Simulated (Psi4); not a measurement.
# B97-1/3-21G (density fitting) run of GeH2F− (SMILES [F][GeH2-])

What is the energy change on altering one bond length of GeH2F− at B97-1/3-21G (density fitting)? 

The results are computed with Psi4 1.11.

1 further run of the same task is left out (set aside as unsound or not needed).

## (1) The molecule

GeH2F−: 4 atoms, total charge -1, spin state singlet. As SMILES, `[F][GeH2-]`. Geometry: a GFN2-xTB relaxation, a rough one for these elements and not checked as a minimum.

Bond lengths: F1–Ge2 1.943 Å. 

## (2) Energy and gradient at B97-1/3-21G (density fitting)

Input file input.dat:

```
memory 1600 MB

molecule m {
  -1 1
  F      0.083660    -0.585730     1.616660
  Ge     0.551710    -0.433670    -0.262640
  H     -1.254550    -0.490040    -0.992470
  H      0.619180     1.509430    -0.361540
  symmetry c1
}

set basis 3-21G
set scf_type df

gradient("b97-1")
```

Started as:

```console
$ psi4 -i input.dat -o output.dat -n 1
```

output.dat:

```text
[...]
  Running in c1 symmetry.
[...]
  Nuclear repulsion =   99.273752697918269
[...]
  Multiplicity = 1
[...]
  Nalpha       = 22
  Nbeta        = 22
[...]
    Number of basis functions: 36
[...]
   @DF-RKS iter   1: -2166.58412647251907   -3.36879e+00   3.03631e-02 DIIS/ADIIS
[...]
   @DF-RKS iter  11: -2167.30220662832380    0.00000e+00   1.87159e-09 DIIS
[...]
    Orbital Energies [Eh]
    ---------------------
    Doubly Occupied:
       1A   -395.919207     2A    -49.318598     3A    -43.714405
       4A    -43.714077     5A    -43.713336     6A    -24.247162
       7A     -5.911433     8A     -4.055786     9A     -4.055319
      10A     -4.051883    11A     -0.862078    12A     -0.841565
      13A     -0.839216    14A     -0.838329    15A     -0.836751
      16A     -0.818752    17A     -0.248613    18A     -0.115764
      19A     -0.103666    20A     -0.094029    21A     -0.042472
      22A      0.007182
[...]
  @DF-RKS Final Energy: -2167.30220662832380
   => Energetics <=
    Nuclear Repulsion Energy =             99.2737526979182690
    One-Electron Energy =               -3234.0189567030511171
    Two-Electron Energy =                1039.1464716531074828
    DFT Exchange-Correlation Energy =     -71.7034742762978823
    Empirical Dispersion Energy =           0.0000000000000000
    VV10 Nonlocal Energy =                  0.0000000000000000
    Total Energy =                      -2167.3022066283238019
[...]
 Multipole Moments:
 ------------------------------------------------------------------------------------
     Multipole            Electronic (a.u.)      Nuclear  (a.u.)        Total (a.u.)
 ------------------------------------------------------------------------------------
 L = 1.  Multiply by 2.5417464519 to convert [e a0] to [Debye]
 Dipole X            :          2.7117498           -2.1351475            0.5766023
 Dipole Y            :         -2.3683060            1.8243887           -0.5439173
 Dipole Z            :         -0.5283116            0.5510921            0.0227805
 Magnitude           :                                                    0.7929913
[...]
  -Total Gradient:
     Atom            X                  Y                   Z
    ------   -----------------  -----------------  -----------------
       1       -0.011738926721    -0.002906534166     0.044388016265
       2        0.038762402773    -0.025790067211    -0.033286189252
       3       -0.029521507714    -0.002697956696    -0.011066955486
       4        0.002518524337     0.031432630942    -0.000226659810
[...]
```

Run time: 2.7 s. Hardware: 1 thread of AMD EPYC 9R45 (Zen 5), shared host; peak memory 0.28 GiB.

## (3) The distorted shape, same level

Input file calc.dat:

```
memory 1600 mb

molecule {
  -1 1
  F
  Ge 1 2.7197
  H 2 1.94895 1 97.85708
  H 2 1.946785 3 92.40509 1 -98.21119
  symmetry c1
}

set scf_type df

gradient("b97-1/3-21G")
print_variables()
```

Started as:

```console
$ psi4 calc.dat calc.out -n 1
```

calc.out:

```text
[...]
  Running in c1 symmetry.
[...]
  Nuclear repulsion =   76.291633179844524
[...]
  Multiplicity = 1
[...]
  Nalpha       = 22
  Nbeta        = 22
[...]
    Number of basis functions: 36
[...]
   @DF-RKS iter   1: -2166.54404560197372   -3.53128e+00   3.09884e-02 ADIIS/DIIS
[...]
   @DF-RKS iter  12: -2167.22561874079838   -4.45652e-11   6.79363e-09 DIIS
[...]
    Orbital Energies [Eh]
    ---------------------
    Doubly Occupied:
       1A   -395.947839     2A    -49.347629     3A    -43.743498
       4A    -43.742732     5A    -43.742154     6A    -24.181833
       7A     -5.942144     8A     -4.088088     9A     -4.084754
      10A     -4.082145    11A     -0.872972    12A     -0.871889
      13A     -0.869717    14A     -0.868494    15A     -0.866528
      16A     -0.753169    17A     -0.264301    18A     -0.086198
      19A     -0.053892    20A     -0.027575    21A     -0.015751
      22A     -0.011259
[...]
  @DF-RKS Final Energy: -2167.22561874079838
   => Energetics <=
    Nuclear Repulsion Energy =             76.2916331798445242
    One-Electron Energy =               -3187.6685354458168149
    Two-Electron Energy =                1015.8138435569235298
    DFT Exchange-Correlation Energy =     -71.6625600317499476
    Empirical Dispersion Energy =           0.0000000000000000
    VV10 Nonlocal Energy =                  0.0000000000000000
    Total Energy =                      -2167.2256187407983816
[...]
 Multipole Moments:
 ------------------------------------------------------------------------------------
     Multipole            Electronic (a.u.)      Nuclear  (a.u.)        Total (a.u.)
 ------------------------------------------------------------------------------------
 L = 1.  Multiply by 2.5417464519 to convert [e a0] to [Debye]
 Dipole X            :         -2.4613343            1.9772916           -0.4840427
 Dipole Y            :          2.3189863           -1.8608385            0.4581478
 Dipole Z            :          2.6134623           -1.4845353            1.1289270
 Magnitude           :                                                    1.3109817
[...]
  -Total Gradient:
     Atom            X                  Y                   Z
    ------   -----------------  -----------------  -----------------
       1       -0.001185460403     0.001126136697    -0.042911645495
       2       -0.032885028709     0.030998371932     0.030089627591
       3       -0.001936745406    -0.036319218452     0.006398793294
       4        0.036032934243     0.004168672559     0.006327591333
[...]
```

It took 2.7 s on 1 thread of AMD EPYC 9R45 (Zen 5), shared host; peak memory 0.28 GiB.

## (4) Outcome

At B97-1/3-21G (density fitting):

| quantity | value |
| --- | --- |
| first shape: total energy | -2167.30221 Eh |
| first shape: HOMO energy | 0.20 eV |
| first shape: LUMO energy | 6.01 eV |
| first shape: HOMO–LUMO gap (to an unbound level, set by the basis) | 5.82 eV |
| first shape: largest force on an atom | 2.943 eV/Å |
| distorted shape: total energy | -2167.22562 Eh |
| distorted shape: HOMO energy | -0.31 eV |
| distorted shape: LUMO energy | 3.71 eV |
| distorted shape: HOMO–LUMO gap (to an unbound level, set by the basis) | 4.01 eV |
| distorted shape: largest force on an atom | 2.792 eV/Å |
| energy change with the F1–Ge2 bond stretched from 1.943 to 2.720 Å | 2.084 eV |

With the F1–Ge2 bond stretched from 1.943 to 2.720 Å the energy rises by 2.08 eV (48 kcal/mol). The first shape isn't relaxed at this level, so the change isn't measured from a minimum. The largest force (first shape) is 2.94 eV/Å: the shape isn't a stationary point for this species at this level. The HOMO (first shape) lies at positive energy, 0.20 eV; only total energies tell whether the electron is bound.
